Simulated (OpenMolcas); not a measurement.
# GeClF (SMILES [F][Ge][Cl]): levels of theory compared

We compute a comparison of 6 runs (HF/3-21G, HF/pcseg-2, TPSS/pcseg-1, PBE0/def2-SVP, B3LYP/6-31G*, CCSD(T)/pcseg-0) of GeClF. 

Program for the calculation: OpenMolcas 26.06.

6 further runs of the same task are left out: 6 set aside as unsound or not needed.

## Step 1: Starting point

GeClF: 3 atoms, total charge 0, spin state singlet. SMILES: `[F][Ge][Cl]`. Geometry: relaxed at PBE0-D4/def2-TZVP.

Bond lengths: F1–Ge2 1.748 Å, Ge2–Cl3 2.180 Å. Angles: F1–Ge2–Cl3 98.3°.

## Step 2: Energy and forces at HF/3-21G (run 1)

struct.xyz

```xyz
3

F      0.110400     1.418700     0.206200
Ge    -0.762800     0.035600    -0.410300
Cl     0.641600    -1.519100     0.191000
```

run.input

```
* ClFGe Hartree-Fock
&GATEWAY
BasLib
$CurrDir
Coord
struct.xyz
Basis
3-21G
Group
NoSym
&SEWARD
&SCF
Thresholds
1e-10 1e-07 1e-07 1e-05
PrOrbitals
1 1
&ALASKA
```

The basis set 3-21G is read from a file made from the Basis Set Exchange's data (not shown).

Started as:

```
$ export MOLCAS_MEM=1860
$ pymolcas run.input > run.log
```

The program printed:

```text
--- Start Module: gateway ---
[...]
--- Stop Module: gateway /rc=_RC_ALL_IS_WELL_ ---
[...]
      Basis functions           44
[...]
--- Start Module: scf ---
[...]
       Convergence after  13 Iterations
[...]
::    Total SCF energy                              -2621.6304639872
[...]
      Total spin, S                                     0.0000000000
[...]
      Total electronic charge=   58.000000
      Total            charge=   -0.000000
[...]
      Dipole Moment (debye):
      Origin of the operator (angstrom)=   -0.2491   -0.1840   -0.1543
                   X= -2.9672E+00               Y=  8.1544E-01               Z= -1.5254E+00           Total=  3.4345E+00
      Quadrupole Moment (debye*angstrom):
[...]
--- Stop Module: scf /rc=_RC_ALL_IS_WELL_ ---
--- Start Module: alaska ---
[...]
 *              Molecular gradients               *
 **************************************************
  Irreducible representation: a
 ------------------------------------------------------------------------------------------
                              X                       Y                       Z
 ------------------------------------------------------------------------------------------
  F1                1.84468620510252E-02    2.91705472155535E-02    1.30189415789843E-02
  GE2               8.33816712095370E-04   -5.05446552754256E-02   -4.76693204170786E-03
  CL3              -1.92806787631348E-02    2.13741080598702E-02   -8.25200953728711E-03
 ------------------------------------------------------------------------------------------
--- Stop Module: alaska /rc=_RC_ALL_IS_WELL_ ---
[...]
```

Run time: 2.4 s. Hardware: 1 thread of Arm Neoverse V1, shared host; peak memory 0.38 GiB.

## Step 3: Energy and forces at HF/pcseg-2 (run 2)

mol.input

```
* ClFGe Hartree-Fock
>>> EXPORT MOLCAS_PRINT=2
&gateway
baslib
$CurrDir
coord
3
angstrom
F        0.110400       1.418700       0.206200
Ge      -0.762800       0.035600      -0.410300
Cl       0.641600      -1.519100       0.191000
basis
pcseg-2
group
NoSym
&seward
&scf
thresholds
1e-10 1e-07 1e-07 1e-05
prorbitals
1 2
&alaska
```

The basis set pcseg-2 is read from a file made from the Basis Set Exchange's data (not shown).

Started as:

```
$ export MOLCAS_MEM=1860
$ pymolcas mol.input > mol.log
```

The program printed:

```text
--- Start Module: gateway ---
[...]
--- Stop Module: gateway /rc=_RC_ALL_IS_WELL_ ---
[...]
      Basis functions          107
[...]
--- Start Module: scf ---
[...]
       Convergence after  15 Iterations
[...]
::    Total SCF energy                              -2634.4541486601
[...]
      Total spin, S                                     0.0000000000
[...]
      Total electronic charge=   58.000000
      Total            charge=   -0.000000
[...]
      Dipole Moment (debye):
      Origin of the operator (angstrom)=   -0.2491   -0.1840   -0.1543
                   X= -2.2481E+00               Y= -2.3550E-01               Z= -1.2438E+00           Total=  2.5800E+00
      Quadrupole Moment (debye*angstrom):
[...]
--- Stop Module: scf /rc=_RC_ALL_IS_WELL_ ---
[...]
--- Start Module: alaska ---
[...]
 *              Molecular gradients               *
 **************************************************
  Irreducible representation: a
 ------------------------------------------------------------------------------------------
                              X                       Y                       Z
 ------------------------------------------------------------------------------------------
  F1                7.55216724518348E-03    1.39067904662440E-02    5.53280755983643E-03
  GE2              -6.86019215965672E-03   -1.34637465605345E-02   -5.11168616143109E-03
  CL3              -6.91975085565844E-04   -4.43043905676177E-04   -4.21121398364477E-04
 ------------------------------------------------------------------------------------------
--- Stop Module: alaska /rc=_RC_ALL_IS_WELL_ ---
[...]
```

Run time: 23 s. Hardware: 1 thread of Arm Neoverse V1, shared host; peak memory 0.62 GiB.

Run 3 isn't shown in full; the table further down has it.

## Step 4: Energy and gradient at PBE0/def2-SVP (run 4)

run.inp

```
* ClFGe Kohn-Sham DFT

&gateway
 baslib = $CurrDir
 coord
 3
 angstrom
 F        0.110400       1.418700       0.206200
 Ge      -0.762800       0.035600      -0.410300
 Cl       0.641600      -1.519100       0.191000
 basis = def2-SVP
 group = NoSym

&seward
 gridinput
 Grid=UltraFine
 End of Grid

&scf
 ksdft = PBE0
 thresholds = 1e-10 1e-07 1e-07 1e-05
 prorbitals = 1

&alaska
```

The basis set def2-SVP is read from a file made from the Basis Set Exchange's data (not shown).

Started as:

```
$ export MOLCAS_MEM=1860
$ pymolcas run.inp > run.log
```

The program printed:

```text
--- Start Module: gateway ---
[...]
--- Stop Module: gateway /rc=_RC_ALL_IS_WELL_ ---
[...]
      Basis functions           64
[...]
--- Start Module: scf ---
[...]
       Convergence after  13 Iterations
[...]
::    Total KS-DFT energy                           -2636.1307319251
[...]
      Total spin, S                                     0.0000000000
[...]
      Total electronic charge=   58.000000
      Total            charge=   -0.000000
[...]
      Dipole Moment (debye):
      Origin of the operator (angstrom)=   -0.2491   -0.1840   -0.1543
                   X= -1.8701E+00               Y= -1.8177E-01               Z= -1.0333E+00           Total=  2.1443E+00
      Quadrupole Moment (debye*angstrom):
[...]
--- Stop Module: scf /rc=_RC_ALL_IS_WELL_ ---
[...]
--- Start Module: alaska ---
[...]
 *              Molecular gradients               *
 **************************************************
  Irreducible representation: a
 ------------------------------------------------------------------------------------------
                              X                       Y                       Z
 ------------------------------------------------------------------------------------------
  F1               -4.04038971316467E-04   -1.31776006115203E-03   -3.55249312949724E-04
  GE2               2.24123379792474E-03   -1.13749343997882E-03    1.09833428290429E-03
  CL3              -1.83719482659939E-03    2.45525350108267E-03   -7.43084969954566E-04
 ------------------------------------------------------------------------------------------
--- Stop Module: alaska /rc=_RC_ALL_IS_WELL_ ---
[...]
```

Run time: 9.9 s. Hardware: 1 thread of Arm Neoverse V1, shared host; peak memory 0.4 GiB.

Run 5 isn't shown in full; the table further down has it.

## Step 5: The energy at CCSD(T)/pcseg-0 (run 6)

mol.inp

```
* ClFGe CCSD(T)

&GATEWAY
 BasLib=$CurrDir
 Coord
 3
 angstrom
 F        0.110400       1.418700       0.206200
 Ge      -0.762800       0.035600      -0.410300
 Cl       0.641600      -1.519100       0.191000
 Basis=pcseg-0
 Group=NoSym

&SEWARD

&SCF
 PrOrbitals=1 1

&RASSCF
 FileOrb=$Project.ScfOrb
 Spin=1
 Nactel=0 0 0
 Inactive=29
 Ras2=0
 OutOrbitals=Canonical
 OrbListing=NoCore

&MOTRA
 JobIph
 Frozen=15

&CCSDT
 CCT
 Triples=2
 Iterations=50
 Extrapolation=5 4
```

The basis set pcseg-0 is read from a file made from the Basis Set Exchange's data (not shown).

Started as:

```
$ export MOLCAS_MEM=1860
$ pymolcas mol.inp > mol.log
```

The program printed:

```text
--- Start Module: gateway ---
[...]
--- Stop Module: gateway /rc=_RC_ALL_IS_WELL_ ---
[...]
      Basis functions           44
[...]
       Convergence after  11 Iterations
[...]
::    Total SCF energy                              -2630.8836816885
[...]
      Total spin, S                                     0.0000000000
[...]
      Number of active orbitals                  0
[...]
      Spin quantum number                      0.0
[...]
      Active orbitals                            0
[...]
      Number of CSFs                             1
[...]
      Number of root(s) required                 1
[...]
      Convergence after  4 iterations
[...]
      Natural orbitals and occupation numbers for root  1
      ************************************************************************************************************************
      *                                                    Final results                                                     *
      ************************************************************************************************************************
[...]
::    RASSCF root number  1 Total energy:  -2630.88368169
[...]
      Total electronic charge=   58.000000
      Total            charge=   -0.000000
[...]
      Dipole Moment (debye):
      Origin of the operator (angstrom)=   -0.2491   -0.1840   -0.1543
                   X= -3.0455E+00               Y=  4.1326E-01               Z= -1.6094E+00           Total=  3.4693E+00
      Quadrupole Moment (debye*angstrom):
[...]
--- Start Module: motra ---
[...]
--- Stop Module: motra /rc=_RC_ALL_IS_WELL_ ---
--- Start Module: ccsdt ---
[...]
      Convergence after                    13  Iterations
      Total energy (diff) :   -2631.11237345      -0.00000004
[...]
 METHOD                       : CCSD+T(CCSD)+<T3(1)WT1> = CCSD(T)
[...]
       CCSD     =     -2631.1123734469279
[...]
```

It took 3.6 s on 1 thread of Arm Neoverse V1, shared host; peak memory 0.38 GiB.

## Step 6: The series

```
run                               level  integration grid  Cartesian functions   energy (Eh)  dipole moment (D) of the reference  HOMO energy (eV)  LUMO energy (eV)  wall time
  1                            HF/3-21G                 –                   no  -2621.630464                                3.43            -10.89              0.01      2.4 s
  2                          HF/pcseg-2                 –                   no  -2634.454149                                2.58            -11.03              0.06       23 s
  3                        TPSS/pcseg-1         UltraFine                   no  -2636.853693                                2.24             -7.46             -3.68       15 s
  4                       PBE0/def2-SVP         UltraFine                   no  -2636.130732                                2.14             -8.30             -2.72      9.9 s
  5  B3LYP/6-31G* (Cartesian functions)         UltraFine                  yes  -2636.887727                                2.23             -8.16             -2.98       14 s
  6                     CCSD(T)/pcseg-0                 –                   no  -2631.117124                                3.47            -11.09             -0.10      3.6 s
```

## Step 7: Outcome

| quantity | value |
| --- | --- |
| run 6: total energy | -2631.11712 Eh |
| run 6: dipole moment (mean-field density) | 3.47 D |
| run 6: HOMO energy (Hartree–Fock orbitals) | -11.09 eV |
| run 6: LUMO energy (Hartree–Fock orbitals) | -0.10 eV |
| run 6: HOMO–LUMO gap (Hartree–Fock orbitals) | 10.99 eV |
| run 6: correlation energy (15 core orbitals frozen) | -233.4 mEh |
| run 6: (T) correction | -4.75 mEh |

What this shows: Over runs 1, 2, 3, 4, 5 the dipole moment (its size) runs from 2.14 D (PBE0/def2-SVP) to 3.43 D (HF/3-21G). The two ends differ in method and basis. Over runs 1, 2, 3, 4, 5 the HOMO–LUMO gap runs from 3.78 eV (TPSS/pcseg-1) to 11.08 eV (HF/pcseg-2). Totals of different functionals can't be ranked against each other. All runs together took 67 s, the longest 23 s.
